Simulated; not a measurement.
# AgI: the cost of one run

Program: an electronic-structure code. Level of theory: DFT PBE, scalar-relativistic, plane waves, PAW. These are calculated values, not measurements.

1 further run of the same task is left out (it didn't finish).

## (1) Starting point

The structure is tetragonal, space group I-4m2 (No. 119). The conventional cell has a = 4.789 Å, b = 4.789 Å, c = 6.390 Å, α = 90.00°, β = 90.00°, γ = 90.00°. Around Ag (site symmetry -4m2) lie 4 I at 2.88 Å. I (site symmetry -4m2) has 4 Ag at 2.88 Å as nearest neighbours.

Structure file:

```
CELL_PARAMETERS angstrom
-2.39458 2.39458 3.19477
2.39458 -2.39458 3.19477
2.39458 2.39458 -3.19477
ATOMIC_POSITIONS crystal
Ag 0.25000 0.75000 0.50000
I 0.00000 0.00000 0.00000
```

The structure comes from the Materials Project (structure only).

## (2) A change within the space group

Against the listed cell: strain xx, yy, zz, yz, xz, xy = -2.0, -2.0, +7.0, +0.0, +0.0, +0.0 %.

Contents of input.yaml:

```yaml
crystal:
  lattice:
    - [-2.3469039122, 2.3469039122, 3.4186946396]
    - [2.3469039122, -2.3469039122, 3.4186946396]
    - [2.3469039122, 2.3469039122, -3.4186946396]
  atoms:
    - { symbol: Ag, position: [0.25, 0.75, 0.5] }
    - { symbol: I, position: [0.0, 0.0, 0.0] }
basis:
  ecutwfc: 420
kpoints:
  mp_grid: { grid: [8, 8, 8] }
hamiltonian:
  xc: pbe
scf:
  occupations: { method: gaussian, width: 0.02 }
output:
  forces: true
  stress: true
  eigenvalues: true
```

On the command line:

```bash
> dft run input.yaml --threads 1 --pin off --max-ram 1331MiB --backend cpu --events-out ev --progress --plain --runs-dir out
```

Q: Estimate wall time and peak memory on 1 thread of an x86-64 CPU, shared host.

About 7 s, with a peak of 0.46 GiB.
